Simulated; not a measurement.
# CH5BSSi: comparison of dispersion corrections from a Python script

The task is a comparison of dispersion corrections, for CH5BSSi. SMILES: SC1B[SiH2]1.

All numbers are computed with the Python package of the program. The levels of theory stand in the script.

## (1) The system

Bond lengths: S1–C2 1.773 Å, C2–B3 1.551 Å, C2–Si4 1.760 Å, B3–Si4 1.971 Å, S1–H5 1.426 Å, C2–H6 1.125 Å, B3–H7 1.227 Å, Si4–H8 1.480 Å, Si4–H9 1.489 Å. Angles (14 of 16 angles, heavy atoms first): S1–C2–B3 110.0°, S1–C2–Si4 113.7°, B3–C2–Si4 72.8°, C2–B3–Si4 58.5°, C2–Si4–B3 48.7°, S1–C2–H6 118.7°, B3–C2–H6 116.0°, Si4–C2–H6 117.0°, C2–S1–H5 94.2°, C2–B3–H7 151.9°, Si4–B3–H7 149.3°, C2–Si4–H8 117.4°, C2–Si4–H9 120.5°, B3–Si4–H8 106.1°.

The script holds or builds the structure itself.

## (2) The script

Input file run_disp.py:

```python
import dft

SETTINGS = {
    "basis": "def2-SVP",
}


def main() -> None:
    geometry_ang = [
        ("S", (-1.2432, 0.6006, -1.4002)),
        ("C", (-0.2217, 0.5879, 0.0489)),
        ("B", (1.0799, -0.2085, -0.2274)),
        ("Si", (-0.3203, -0.9077, 0.9705)),
        ("H", (-0.5687, 1.7071, -1.9951)),
        ("H", (-0.1018, 1.5414, 0.6346)),
        ("H", (2.1998, -0.3157, -0.7178)),
        ("H", (-0.8891, -2.0919, 0.2885)),
        ("H", (0.1537, -0.9593, 2.3809)),
    ]
    geometry = dft.Crystal.molecule()
    for symbol, xyz in geometry_ang:
        geometry = geometry.atom(symbol, xyz)

    calculation = geometry.calculation().basis(gaussian=SETTINGS["basis"])
    for name in ["b3lyp", "blyp"]:
        for correction in ("d3bj", "d4"):
            rep = calculation.functional(name, dispersion=correction).run(threads=1).report
            print(f"{name:8s} {correction:5s} total {rep['free_energy_ev']:.5f} eV, of which dispersion {1000 * rep['dispersion']['energy']['ev']:.2f} meV")


if __name__ == "__main__":
    main()
```

## (3) The calls as engine input

The engine receives this input (first run):

```yaml
crystal:
  periodic: [false, false, false]
  atoms:
    - { symbol: S, position_ang: [-1.2432, 0.6006, -1.4002] }
    - { symbol: C, position_ang: [-0.2217, 0.5879, 0.0489] }
    - { symbol: B, position_ang: [1.0799, -0.2085, -0.2274] }
    - { symbol: Si, position_ang: [-0.3203, -0.9077, 0.9705] }
    - { symbol: H, position_ang: [-0.5687, 1.7071, -1.9951] }
    - { symbol: H, position_ang: [-0.1018, 1.5414, 0.6346] }
    - { symbol: H, position_ang: [2.1998, -0.3157, -0.7178] }
    - { symbol: H, position_ang: [-0.8891, -2.0919, 0.2885] }
    - { symbol: H, position_ang: [0.1537, -0.9593, 2.3809] }
basis:
  gaussian:
    orbitals: def2-SVP
hamiltonian:
  xc: b3lyp
  dispersion: d3bj
```

## (4) The run

On the command line:

```console
python run_disp.py
```

Standard output:

```text
b3lyp    d3bj  total -20498.92519 eV, of which dispersion -405.70 meV
b3lyp    d4    total -20498.87454 eV, of which dispersion -355.05 meV
blyp     d3bj  total -20496.43151 eV, of which dispersion -490.91 meV
blyp     d4    total -20496.42103 eV, of which dispersion -480.44 meV
```

It took 9.9 s on 1 thread of Arm Neoverse V1, shared host; peak memory 0.23 GiB.

## (5) Inputs of later runs

The engine's inputs for the other runs:

Run 2, against run 1:

```diff
@@ -18 +18 @@
-  dispersion: d3bj
+  dispersion: d4
```

Run 3, against run 1:

```diff
@@ -17 +17 @@
-  xc: b3lyp
+  xc: blyp
```

Run 4, against run 1:

```diff
@@ -17,2 +17,2 @@
-  xc: b3lyp
-  dispersion: d3bj
+  xc: blyp
+  dispersion: d4
```

## (6) What each run gave

One row for each of the 4 runs:

```tsv
run	functional	dispersion	energy (eV)	SCF cycles	CPU time (s)
1	b3lyp	d3bj	-20498.9252	17	2.5
2	b3lyp	d4	-20498.8745	17	2.5
3	blyp	d3bj	-20496.4315	19	2.2
4	blyp	d4	-20496.4210	19	2.3
```

Totals hang on method, basis and potentials, so only like runs compare.

## (7) What came out

| quantity | value |
| --- | --- |
| dispersion energy | -490.91 to -355.05 meV |
| runs compared | 4 |

The dispersion term depends on the functional it is damped for, so it isn't a property of the molecule alone. All 4 runs converged, in 17 to 19 cycles. Notes:
- The geometry is a force-field or estimated start, not a minimum of this method, and the basis set is short of its limit. D4 holds the three-body term, and d3bj doesn't.
- b3lyp holds the VWN-RPA fit, as in Gaussian; the form of ORCA and Turbomole is b3lyp5.
